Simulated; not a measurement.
# ReW3: candidate structures, part 3 of 3

2 trial structures of ReW3 are relaxed, then compared.

DFT PBE, scalar-relativistic, plane waves, PAW.

### 7 Relaxing cell and atoms (candidate B)

input.yaml reads:

```yaml
crystal:
  lattice:
    - [4.5760559132, 0.0, 0.0]
    - [-2.2880279566, 3.96298067, 0.0]
    - [0.0, 0.0, 4.8099236452]
  atoms:
    - { symbol: Re, position: [0.0, 0.0, 0.0] }
    - { symbol: W, position: [0.0, 0.0, 0.5] }
    - { symbol: W, position: [0.3333333333, 0.6666666667, 0.0] }
    - { symbol: W, position: [0.6666666667, 0.3333333333, 0.0] }
basis:
  ecutwfc: 420
kpoints:
  mp_grid: { grid: [12, 12, 10] }
hamiltonian:
  xc: pbe
scf:
  occupations: { method: gaussian, width: 0.1 }
output:
  forces: true
  stress: true
  eigenvalues: true
relax:
  adjacent_minimum: "off"
  f_tol: 0.01
  max_steps: 80
  cell: { stress_tol: 0.05 }
```

Command:

```
$ dft run input.yaml --threads 1 --pin off --max-ram 2560MiB --backend cpu --events-out ev --progress --plain --runs-dir out
```

What it wrote:

```text
Warning: RAYON_NUM_THREADS=1 ignored (pool sized by the plan → 1); use --threads N
Engine: dft, aarch64-unknown-linux-gnu
Pseudopotentials: kind: paw
Pseudopotential: Re, paw, valence charge 15, recommended cutoff 420 eV (normal), Re.paw
Pseudopotential: W, paw, valence charge 14, recommended cutoff 420 eV (normal), W.paw
Functional definition: PBE
  parameter kappa = 0.804
  parameter beta = 0.06672455060314922
  exchange = pbe_x(kappa = kappa, mu = beta*pi^2/3)
  correlation = pbe_c(beta = beta)
Crystal: 4 atoms, lattice volume = 87.227 Å³
Basis set: ecut = 420 eV, 1715 PW (Γ), exchange–correlation on 64×64×72 points (8 copies of the dense FFT grid, shifted against one another)
Bands: 35, of which v1, the nominal top of the filled ones, is band 29 counted from 1 (28 counted from 0)
Symmetry: 24 space group operations
Space group: P6/mmm (ITA 191), of the structure as read, at distance tolerance 4.4e-5 Å
k-points: 114 of 1440
Non-local potential: Re, projectors of the file, l = 0: 3, l = 1: 2, l = 2: 2, l = 3: 1
Non-local potential: W, projectors of the file, l = 0: 3, l = 1: 2, l = 2: 2, l = 3: 1
PAW form: soft (Blöchl's): semilocal exchange-correlation on the pseudo side does not see the compensation charge
PAW one-centre angular grid: Re, 590 points (default); XC on 64 Gauss nodes
PAW one-centre angular grid: W, 590 points (default); XC on 64 Gauss nodes
Initial density: superposition of atomic densities (neutral atoms: chi_scale 0, normalization atom), corrected by the library's trained network
Initial wavefunctions: pseudopotential atomic-orbital guess
Functional: x = pbe(κ = 0.804, μ = 0.2195149727645171), c = pbe(β = 0.06672455060314922)
SCF iter   1: F=—  HF=-42014.661756 eV  |F-HF|=—  |Δ(HF+E_count)|=         —  Δρ=1.12e-2  dr2=2.14e-1  ethr=1.77e-3  ⟨swp⟩=4.7  Hψ=14323  notcnv=0
preconditioner: auto → Kerker (q_TF=auto, 2.542 Å⁻¹)  [metal: Δε(μ)=0.010 eV  Ē_g=4.212 eV  σ=0.100 eV  W_gap=0.06  n_scr=20 (ndim 8)  ℏωp=19.9 eV  f_vac=0.000  D(μ)=4.06/eV (n_scr^D=28)]
SCF iter   2: F=—  HF=-42014.648400 eV  |F-HF|=—  |Δ(HF+E_count)|=   1.34e-2  Δρ=5.76e-3  dr2=4.55e-2  ethr=3.76e-4  ⟨swp⟩=1.0  Hψ=4902  notcnv=0
SCF iter   3: F=—  HF=-42014.644695 eV  |F-HF|=—  |Δ(HF+E_count)|=   3.70e-3  Δρ=9.95e-4  dr2=1.23e-3  ethr=7.99e-5  ⟨swp⟩=1.7  Hψ=4084  notcnv=0
SCF iter   4: F=—  HF=-42014.644854 eV  |F-HF|=—  |Δ(HF+E_count)|=   1.59e-4  Δρ=3.33e-4  dr2=1.82e-4  ethr=2.16e-6  ⟨swp⟩=2.1  Hψ=4678  notcnv=0
SCF iter   5: F=—  HF=-42014.644862 eV  |F-HF|=—  |Δ(HF+E_count)|=   7.94e-6  Δρ=9.73e-5  dr2=1.78e-5  ethr=3.19e-7  ⟨swp⟩=2.0  Hψ=4706  notcnv=0
SCF iter   6: F=—  HF=-42014.644855 eV  |F-HF|=—  |Δ(HF+E_count)|=   6.52e-6  Δρ=2.28e-5  dr2=5.93e-7  ethr=3.13e-8  ⟨swp⟩=2.0  Hψ=4892  notcnv=0
SCF iter   7: F=-42014.644855 eV  HF=-42014.644855 eV  |F-HF|=1.99e-9  |Δ(HF+E_count)|=   5.27e-9  Δρ=4.40e-6  dr2=1.98e-8  ethr=1.75e-10  ⟨swp⟩=8.9  Hψ=16549  notcnv=0
SCF 1 converged in 7 iterations: F = -42014.644855 eV  dr2 = 1.98e-8
relax step   1: F+E_penalty+E_count = -42014.64485513 eV  Δ(F+E_penalty+E_count) = +0.000e0 eV  max|allowed force component| = 3.701e-17 eV/Å  Δτ_max = 0.0000 Å  P = -0.549 GPa  Ω = 87.227 Å³  (7 SCF iters, dr2 threshold 1.00e-7 eV, accepted)
Crystal: 4 atoms, lattice volume = 86.611 Å³
Basis set: ecut = 420 eV, 1689 PW (Γ), exchange–correlation on 64×64×72 points (8 copies of the dense FFT grid, shifted against one another)
Initial density: handed on by an earlier stage of this run
Initial wavefunctions: those handed on with the density
iter 1 solved again at ethr=1.29e-5 eV; its pass at ethr=3.10e-3 eV (dr2=7.38e-3 eV) is discarded
SCF iter   1: F=—  HF=-42014.648996 eV  |F-HF|=—  |Δ(HF+E_count)|=         —  Δρ=1.82e-3  dr2=7.59e-3  ethr=1.29e-5  ⟨swp⟩=2.0  Hψ=21217  notcnv=0
preconditioner: auto → Kerker (q_TF=auto, 2.545 Å⁻¹)  [metal: Δε(μ)=0.006 eV  Ē_g=4.239 eV  σ=0.100 eV  W_gap=0.03  n_scr=20 (ndim 8)  ℏωp=19.9 eV  f_vac=0.000  D(μ)=4.30/eV (n_scr^D=28)]
SCF iter   2: F=—  HF=-42014.648196 eV  |F-HF|=—  |Δ(HF+E_count)|=   8.01e-4  Δρ=1.01e-3  dr2=2.33e-3  ethr=1.29e-5  ⟨swp⟩=1.0  Hψ=3999  notcnv=0
SCF iter   3: F=—  HF=-42014.647827 eV  |F-HF|=—  |Δ(HF+E_count)|=   3.69e-4  Δρ=1.41e-4  dr2=3.00e-5  ethr=4.09e-6  ⟨swp⟩=2.0  Hψ=4688  notcnv=0
SCF iter   4: F=—  HF=-42014.647819 eV  |F-HF|=—  |Δ(HF+E_count)|=   8.13e-6  Δρ=4.70e-5  dr2=5.28e-6  ethr=5.26e-8  ⟨swp⟩=2.0  Hψ=5881  notcnv=0
iter 5 did not close the SCF: its close was put off for the readings that it lacked (scf_convergence_deferred on its scf_iter line)
SCF iter   5: F=-42014.647818 eV  HF=-42014.647818 eV  |F-HF|=5.04e-8  |Δ(HF+E_count)|=   1.10e-6  Δρ=1.51e-5  dr2=2.98e-7  ethr=9.26e-9  ⟨swp⟩=2.0  Hψ=5052  notcnv=0
SCF iter   6: F=-42014.647818 eV  HF=-42014.647818 eV  |F-HF|=8.17e-9  |Δ(HF+E_count)|=   1.42e-8  Δρ=4.38e-6  dr2=1.50e-8  ethr=5.23e-10  ⟨swp⟩=3.7  Hψ=14428  notcnv=0
the search or the solves at the SCF's close seem to have found levels that the self-consistency loop had missed (the run counts 1). By its estimate they hold under 1e-12 electrons; where the run keeps them, the occupations were computed again with them
SCF 2 converged in 6 iterations: F = -42014.647818 eV  dr2 = 1.50e-8
relax step   2: F+E_penalty+E_count = -42014.64781758 eV  Δ(F+E_penalty+E_count) = -2.962e-3 eV  max|allowed force component| = 2.776e-17 eV/Å  Δτ_max = 0.0000 Å  P = +0.437 GPa  Ω = 86.611 Å³  energy of the carried Pulay correction = +2.672e-4 eV  (6 SCF iters, dr2 threshold 4.00e-7 eV, accepted)
Crystal: 4 atoms, lattice volume = 86.904 Å³
Basis set: ecut = 420 eV, 1713 PW (Γ), exchange–correlation on 64×64×72 points (8 copies of the dense FFT grid, shifted against one another)
iter 1 solved again at ethr=1.74e-6 eV; its pass at ethr=3.10e-3 eV (dr2=9.89e-4 eV) is discarded
SCF iter   1: F=—  HF=-42014.649445 eV  |F-HF|=—  |Δ(HF+E_count)|=         —  Δρ=6.98e-4  dr2=1.06e-3  ethr=1.74e-6  ⟨swp⟩=3.0  Hψ=19044  notcnv=0
preconditioner: auto → Kerker (q_TF=auto, 2.543 Å⁻¹)  [metal: Δε(μ)=0.005 eV  Ē_g=4.220 eV  σ=0.100 eV  W_gap=0.03  n_scr=20 (ndim 8)  ℏωp=19.9 eV  f_vac=0.000  D(μ)=4.40/eV (n_scr^D=28)]
SCF iter   2: F=—  HF=-42014.649320 eV  |F-HF|=—  |Δ(HF+E_count)|=   1.25e-4  Δρ=3.64e-4  dr2=2.89e-4  ethr=1.74e-6  ⟨swp⟩=1.4  Hψ=4084  notcnv=0
SCF iter   3: F=—  HF=-42014.649259 eV  |F-HF|=—  |Δ(HF+E_count)|=   6.07e-5  Δρ=7.02e-5  dr2=1.21e-5  ethr=5.08e-7  ⟨swp⟩=1.9  Hψ=4546  notcnv=0
SCF iter   4: F=—  HF=-42014.649256 eV  |F-HF|=—  |Δ(HF+E_count)|=   3.07e-6  Δρ=2.34e-5  dr2=1.20e-6  ethr=2.13e-8  ⟨swp⟩=2.0  Hψ=5107  notcnv=0
iter 5 did not close the SCF: its close was put off for the readings that it lacked (scf_convergence_deferred on its scf_iter line)
SCF iter   5: F=-42014.649256 eV  HF=-42014.649256 eV  |F-HF|=3.33e-9  |Δ(HF+E_count)|=   2.54e-7  Δρ=7.60e-6  dr2=6.37e-8  ethr=2.11e-9  ⟨swp⟩=2.0  Hψ=5122  notcnv=0
SCF iter   6: F=-42014.649256 eV  HF=-42014.649256 eV  |F-HF|=1.61e-9  |Δ(HF+E_count)|=   4.29e-9  Δρ=2.41e-6  dr2=5.45e-9  ethr=1.12e-10  ⟨swp⟩=2.9  Hψ=13882  notcnv=0
SCF 3 converged in 6 iterations: F = -42014.649256 eV  dr2 = 5.45e-9
relax step   3: F+E_penalty+E_count = -42014.64925566 eV  Δ(F+E_penalty+E_count) = -1.438e-3 eV  max|allowed force component| = 1.058e-16 eV/Å  Δτ_max = 0.0000 Å  P = -0.079 GPa  Ω = 86.904 Å³  energy of the carried Pulay correction = +1.412e-4 eV  (6 SCF iters, dr2 threshold 4.00e-7 eV, accepted)
Crystal: 4 atoms, lattice volume = 86.840 Å³
iter 1 solved again at ethr=1.06e-7 eV; its pass at ethr=3.10e-3 eV (dr2=6.02e-5 eV) is discarded
SCF iter   1: F=—  HF=-42014.649297 eV  |F-HF|=—  |Δ(HF+E_count)|=         —  Δρ=1.37e-4  dr2=5.95e-5  ethr=1.06e-7  ⟨swp⟩=2.9  Hψ=18237  notcnv=0
preconditioner: auto → Kerker (q_TF=auto, 2.543 Å⁻¹)  [metal: Δε(μ)=0.011 eV  Ē_g=4.226 eV  σ=0.100 eV  W_gap=0.06  n_scr=20 (ndim 8)  ℏωp=19.9 eV  f_vac=0.000  D(μ)=4.39/eV (n_scr^D=28)]
SCF iter   2: F=—  HF=-42014.649288 eV  |F-HF|=—  |Δ(HF+E_count)|=   8.71e-6  Δρ=6.02e-5  dr2=1.26e-5  ethr=1.04e-7  ⟨swp⟩=1.0  Hψ=3990  notcnv=0
SCF iter   3: F=—  HF=-42014.649285 eV  |F-HF|=—  |Δ(HF+E_count)|=   3.40e-6  Δρ=1.14e-5  dr2=3.81e-7  ethr=2.21e-8  ⟨swp⟩=1.1  Hψ=3997  notcnv=0
SCF iter   4: F=—  HF=-42014.649284 eV  |F-HF|=—  |Δ(HF+E_count)|=   1.05e-7  Δρ=4.27e-6  dr2=3.43e-8  ethr=6.69e-10  ⟨swp⟩=1.9  Hψ=4607  notcnv=0
iter 5 did not close the SCF: its close was put off for the readings that it lacked (scf_convergence_deferred on its scf_iter line)
SCF iter   5: F=-42014.649284 eV  HF=-42014.649284 eV  |F-HF|=2.18e-10  |Δ(HF+E_count)|=   6.12e-9  Δρ=1.11e-6  dr2=1.68e-9  ethr=6.03e-11  ⟨swp⟩=2.0  Hψ=5170  notcnv=0
SCF iter   6: F=-42014.649284 eV  HF=-42014.649284 eV  |F-HF|=1.46e-11  |Δ(HF+E_count)|=  2.18e-10  Δρ=3.14e-7  dr2=1.07e-10  ethr=2.95e-12  ⟨swp⟩=2.0  Hψ=11364  notcnv=0
SCF 4 converged in 6 iterations: F = -42014.649284 eV  dr2 = 1.07e-10
relax step   4: F+E_penalty+E_count = -42014.64928446 eV  Δ(F+E_penalty+E_count) = -2.880e-5 eV  max|allowed force component| = 1.850e-17 eV/Å  Δτ_max = 0.0000 Å  P = +0.060 GPa  Ω = 86.840 Å³  energy of the carried Pulay correction = +1.677e-4 eV  (6 SCF iters, dr2 threshold 1.90e-8 eV, accepted)
Crystal: 4 atoms, lattice volume = 86.867 Å³
iter 1 solved again at ethr=2.63e-8 eV; its pass at ethr=3.10e-3 eV (dr2=1.50e-5 eV) is discarded
SCF iter   1: F=—  HF=-42014.649290 eV  |F-HF|=—  |Δ(HF+E_count)|=         —  Δρ=6.74e-5  dr2=1.49e-5  ethr=2.63e-8  ⟨swp⟩=3.0  Hψ=17912  notcnv=0
preconditioner: auto → Kerker (q_TF=auto, 2.543 Å⁻¹)  [metal: Δε(μ)=0.012 eV  Ē_g=4.224 eV  σ=0.100 eV  W_gap=0.07  n_scr=20 (ndim 8)  ℏωp=19.9 eV  f_vac=0.000  D(μ)=4.38/eV (n_scr^D=28)]
SCF iter   2: F=—  HF=-42014.649281 eV  |F-HF|=—  |Δ(HF+E_count)|=   8.66e-6  Δρ=2.99e-5  dr2=3.13e-6  ethr=2.62e-8  ⟨swp⟩=1.0  Hψ=3990  notcnv=0
SCF iter   3: F=—  HF=-42014.649281 eV  |F-HF|=—  |Δ(HF+E_count)|=   3.18e-7  Δρ=5.68e-6  dr2=9.87e-8  ethr=5.49e-9  ⟨swp⟩=1.0  Hψ=3995  notcnv=0
iter 4 did not close the SCF: its close was put off for the readings that it lacked (scf_convergence_deferred on its scf_iter line)
SCF iter   4: F=-42014.649281 eV  HF=-42014.649281 eV  |F-HF|=3.90e-9  |Δ(HF+E_count)|=   2.26e-8  Δρ=2.02e-6  dr2=7.25e-9  ethr=1.73e-10  ⟨swp⟩=2.0  Hψ=4876  notcnv=0
iter 5 did not close the SCF: its close was put off for the readings that it lacked (scf_convergence_deferred on its scf_iter line)
SCF iter   5: F=-42014.649281 eV  HF=-42014.649281 eV  |F-HF|=4.73e-10  |Δ(HF+E_count)|=   1.25e-9  Δρ=6.86e-7  dr2=9.28e-10  ethr=1.27e-11  ⟨swp⟩=2.0  Hψ=5231  notcnv=0
SCF iter   6: F=-42014.649281 eV  HF=-42014.649281 eV  |F-HF|=2.91e-11  |Δ(HF+E_count)|=  5.09e-11  Δρ=1.93e-7  dr2=4.00e-11  ethr=1.63e-12  ⟨swp⟩=2.0  Hψ=11501  notcnv=0
SCF 5 converged in 6 iterations: F = -42014.649281 eV  dr2 = 4.00e-11
relax step   5: F+E_penalty+E_count = -42014.64928058 eV  Δ(F+E_penalty+E_count) = +3.875e-6 eV  max|allowed force component| = 4.973e-17 eV/Å  Δτ_max = 0.0000 Å  P = -0.000 GPa  Ω = 86.867 Å³  energy of the carried Pulay correction = +1.568e-4 eV  (6 SCF iters, dr2 threshold 1.78e-8 eV, accepted)
Basis set: ecut = 420 eV, 1713 PW (Γ), exchange–correlation on 64×64×64 points (8 copies of the dense FFT grid, shifted against one another)
Initial wavefunctions: pseudopotential atomic-orbital guess (no wavefunctions were taken with the density)
iter 1 solved again at ethr=1.90e-7 eV; its pass at ethr=3.10e-3 eV (dr2=1.08e-4 eV) is discarded
SCF iter   1: F=—  HF=-42014.649135 eV  |F-HF|=—  |Δ(HF+E_count)|=         —  Δρ=3.59e-5  dr2=5.58e-8  ethr=1.90e-7  ⟨swp⟩=3.9  Hψ=25835  notcnv=0
eigensolver tolerance schedule: the retry pair's looser diagonalisation over-reported the residual by 1936.92 of it (diagonalisation noise at 0.13 of the residual, at the tolerance the schedule requests for it); recorded, not acted on — ethr = c·dr2/N_el stays at c = 1.0e-1
SCF iter   2: F=—  HF=-42014.649132 eV  |F-HF|=—  |Δ(HF+E_count)|=   2.73e-6  Δρ=1.83e-5  dr2=1.46e-8  ethr=9.78e-11  ⟨swp⟩=3.0  Hψ=8369  notcnv=0
SCF iter   3: F=—  HF=-42014.649133 eV  |F-HF|=—  |Δ(HF+E_count)|=   1.28e-6  Δρ=7.99e-7  dr2=1.57e-10  ethr=2.57e-11  ⟨swp⟩=2.2  Hψ=6585  notcnv=0
iter 4 did not close the SCF: its close was put off for the readings that it lacked (scf_convergence_deferred on its scf_iter line)
SCF iter   4: F=-42014.649133 eV  HF=-42014.649133 eV  |F-HF|=1.46e-11  |Δ(HF+E_count)|=  9.75e-10  Δρ=1.82e-7  dr2=1.18e-11  ethr=1.00e-12  ⟨swp⟩=1.3  Hψ=4045  notcnv=0
iter 5 did not close the SCF: its close was put off for the readings that it lacked (scf_convergence_deferred on its scf_iter line)
SCF iter   5: F=-42014.649133 eV  HF=-42014.649133 eV  |F-HF|=0.00e0  |Δ(HF+E_count)|=  7.28e-12  Δρ=2.89e-8  dr2=1.01e-12  ethr=1.00e-12  ⟨swp⟩=1.0  Hψ=3990  notcnv=0
iter 6 did not close the SCF: its close was put off for the readings that it lacked (scf_convergence_deferred on its scf_iter line)
SCF iter   6: F=-42014.649133 eV  HF=-42014.649133 eV  |F-HF|=0.00e0  |Δ(HF+E_count)|=  1.46e-11  Δρ=8.72e-9  dr2=1.68e-13  ethr=1.00e-12  ⟨swp⟩=1.0  Hψ=3990  notcnv=0
iter 7 did not close the SCF: its close was put off for the readings that it lacked (scf_convergence_deferred on its scf_iter line)
SCF iter   7: F=-42014.649133 eV  HF=-42014.649133 eV  |F-HF|=7.28e-12  |Δ(HF+E_count)|=  7.28e-12  Δρ=3.36e-9  dr2=2.58e-14  ethr=1.00e-12  ⟨swp⟩=1.0  Hψ=3990  notcnv=0
SCF iter   8: F=-42014.649133 eV  HF=-42014.649133 eV  |F-HF|=0.00e0  |Δ(HF+E_count)|=    0.00e0  Δρ=6.85e-10  dr2=5.55e-16  ethr=1.00e-12  ⟨swp⟩=2.2  Hψ=9681  notcnv=0
SCF 6 converged in 8 iterations: F = -42014.649133 eV  dr2 = 5.55e-16
relax step   6: F+E_penalty+E_count = -42014.64913349 eV  Δ(F+E_penalty+E_count) = +1.471e-4 eV  max|allowed force component| = 4.510e-17 eV/Å  Δτ_max = 0.0000 Å  P = -0.001 GPa  Ω = 86.867 Å³  stress off target by 1.83e-3 GPa  SCF on the basis re-selected at this cell (its energy is not comparable with the rows above)  (8 SCF iters)
basis re-selected at this cell: Δ(F+E_penalty+E_count) = +1.471e-4 eV, ΔP = -0.000 GPa vs the last step (what re-selecting the basis moved, of the pressure what is left beyond the Pulay correction that the steps carried, after the strain that the cell walked since its last selection, with what the two solves' SCF thresholds leave and, on support functions, any second-order correction that the steps lacked; it is no measure of the basis error at this ecutwfc). The dense FFT grid was sized anew with the basis: this SCF ran on 32×32×32 points, the steps before it on 32×32×36, so part of this shift can come from that change (see relax.cell in the input reference). This SCF's stress stands 1.83e-3 GPa from its target on what of the cell is left free (relax.cell.stress_tol is 5.00e-2 GPa) and its largest allowed force component is 4.51e-17 eV/Å (relax.f_tol is 1.00e-2 eV/Å): within both
SCF converged after 8 iterations
Free energy (F): -42014.649133 eV
Harris-Foulkes:  -42014.649133 eV  (|F-HF|=0.00e0)
Internal energy: -42014.627218 eV  (E = F + TS)
E sigma→0 (E₀):  -42014.638176 eV
Entropy (-TS):   -0.021916 eV (-5.479 meV/atom)
Fermi energy:    15.375882 eV
--- Per-component energies (eV) ---
  E_band       = -744.178662
  E_kinetic    = 1883.945425
  E_local      = -4713.729004  (includes V_loc(G=0)·N_el)
  E_nonlocal   = 56.198754
  E_hartree    = 1780.261560
  E_xc         = -1197.206979
  E_vxc        = -1010.301872  (∫ρ·V_xc dr)
  E_paw        = -34348.166039  (= ΣΔE_a)
  E_vpaw       = -520.814841  (= ΣTr[D̂ρ^β])
  E_aug_tail   = -0.000245  (compensation charges beyond the density's cutoff)
  E_ewald      = -5475.930690
  E_smearing   = -0.021916  (= −TS)
  E_closure    = -0.000000  (closes the sum)
  Σ components = -42014.649133   (vs F -42014.649133, Δ=0.00e0)
--- Forces (eV/Å), atoms counted from 1 ---
  atom   1  Re     0.00000000     0.00000000     0.00000000
  atom   2  W     -0.00000000    -0.00000000     0.00000000
  atom   3  W      0.00000000     0.00000000     0.00000000
  atom   4  W     -0.00000000    -0.00000000    -0.00000000
  max |Σ_I F_I| component: 4.63e-18 eV/Å
--- Stress (GPa, compression-positive) ---
        0.000090      -0.000000      -0.000000
       -0.000000       0.000090      -0.000000
       -0.000000      -0.000000      -0.001825
  P = ⅓ Tr σ = -0.0005 GPa (-0.005 kbar)
--- Band table (eV; the first three rows and the last of 114) ---
  k-point 0: bands = ["-64.4629", "-59.0986", "-58.6815", "-58.5471", "-27.0170", "-26.4632", "-26.4632", "-23.2914", "-23.2914", "-23.2221", "-23.2221", "-23.1061", "-22.9360", "-22.9137", "-22.3519", "-22.3519", "7.1845", "9.9362", "11.1496", "11.1496", "12.0793", "13.1063", "13.1063", "13.8018", "13.8018", "13.8482", "13.8482", "14.8122", "14.8122", "15.7320", "15.7320", "16.1474", "16.2306", "17.8739", "17.8739"]
  k-point 1: bands = ["-64.4627", "-59.0990", "-58.6815", "-58.5471", "-26.9877", "-26.4627", "-26.4627", "-23.2923", "-23.2923", "-23.2221", "-23.2221", "-23.1062", "-22.9795", "-22.9138", "-22.3519", "-22.3519", "7.2515", "10.0774", "11.2323", "11.2323", "12.1132", "13.0975", "13.0975", "13.7804", "13.7804", "13.8108", "13.8108", "14.8151", "14.8151", "15.7950", "15.7950", "15.8968", "16.2029", "17.7495", "17.7495"]
  k-point 2: bands = ["-64.4622", "-59.1000", "-58.6815", "-58.5471", "-26.9081", "-26.4614", "-26.4614", "-23.2948", "-23.2948", "-23.2221", "-23.2221", "-23.1065", "-23.0963", "-22.9140", "-22.3519", "-22.3519", "7.4238", "10.4743", "11.4737", "11.4737", "12.2369", "13.0714", "13.0714", "13.7069", "13.7069", "13.7282", "13.7282", "14.8212", "14.8212", "15.2552", "15.9496", "15.9496", "16.3568", "17.3585", "17.3585"]
  k-point 113: bands = ["-64.4601", "-59.1028", "-58.6156", "-58.6156", "-26.6713", "-26.4477", "-26.4477", "-23.4358", "-23.3108", "-23.3063", "-23.3063", "-23.0106", "-23.0106", "-22.7638", "-22.7638", "-22.3127", "10.2537", "10.2537", "10.2633", "11.6113", "11.7448", "11.7448", "13.0701", "13.0701", "14.1243", "14.9669", "14.9669", "15.2173", "15.4251", "15.9116", "15.9116", "17.0204", "17.0204", "17.2019", "17.5814"]
--- Relaxed structure (5 steps of the walk, 5 accepted, 1 SCFs on fresh bases) ---
  F+E_penalty+E_count = -42014.64913349 eV   max|allowed force component| = 4.510e-17 eV/Å   (the final SCF, on the basis selected at the relaxed cell)
  cell:  # Å, volume = 86.8667 Å³
    - [4.5812568727751835, 1.5897834640734142e-33, 5.299278213578046e-34]
    - [-2.2906284363875917, 3.9674848330853636, -3.853908862641888e-19]
    - [5.570107547933971e-34, -4.677541706237763e-19, 4.779177950961261]
  atoms:
    - { symbol: Re, position: [2.1831256691445794e-37, 8.985570500157948e-36, 0.0] }
    - { symbol: W, position: [-1.2037062152420224e-35, -1.2037062152420224e-35, 0.5] }
    - { symbol: W, position: [0.3333333333333333, 0.6666666666666667, 2.407412430484045e-35] }
    - { symbol: W, position: [0.6666666666666667, 0.3333333333333333, -1.504632769052528e-35] }
```

Wall time 1.9 min (1 thread of Arm Neoverse V1, shared host); peak memory 0.54 GiB.

The steps of the relaxation:

| step | energy from step 1 (eV/cell) | largest force component (eV/Å) | pressure (GPa) | volume (Å³) |
| --- | --- | --- | --- | --- |
| 1 | 0.0000 | 0.0000 | -0.55 | 87.23 |
| 2 | -0.0030 | 0.0000 | 0.44 | 86.61 |
| 3 | -0.0044 | 0.0000 | -0.08 | 86.90 |
| 4 | -0.0044 | 0.0000 | 0.06 | 86.84 |
| 5 | -0.0044 | 0.0000 | 0.00 | 86.87 |
| 6 | -0.0043 | 0.0000 | 0.00 | 86.87 |

Step 1 is the start. Step 6 repeats the geometry before it on a plane-wave basis chosen anew for that cell, so its energy need not be comparable with the rows above.

|  | before | after | change |
| --- | --- | --- | --- |
| a (Å) | 4.576 | 4.581 | +0.1 % |
| b (Å) | 4.576 | 4.581 | +0.1 % |
| c (Å) | 4.810 | 4.779 | -0.6 % |
| volume (Å³/atom) | 21.81 | 21.72 | -0.4 % |
| shortest distance (Å) | 2.405 | 2.390 | -0.6 % |
| space group (0.01 Å) | P6/mmm | P6/mmm | same |

The run keeps the 24 symmetry operations of the start, so it could not have lowered the symmetry.

### 8 Ranking

The summary covers parts 1 to 3.

Formation energies count from the elements, computed with the same settings in runs not shown here.

```
candidate                                   start  space group at the end  atoms  volume (Å³/atom)  energy above the lowest (meV/atom)  gap on the mesh (eV)  formation energy (eV/atom)
        A  Ni3Sn (D0_19) type (P6_3/mmc, No. 194)                P6_3/mmc      8             16.11                                 0.0                  0.00                      +0.393
        B             Li3N type (P6/mmm, No. 191)                  P6/mmm      4             21.72                              1584.7                  0.00                      +1.978
```

**Reading.** A (P6_3/mmc) is lowest, 1585 meV/atom under B. The ranking holds among these candidates alone. The lowest formation energy here, +0.39 eV/atom, is positive, so the elements lie lower than the structures tried; another structure of the compound can lie lower. The runs treat Re, W without spin-orbit coupling.
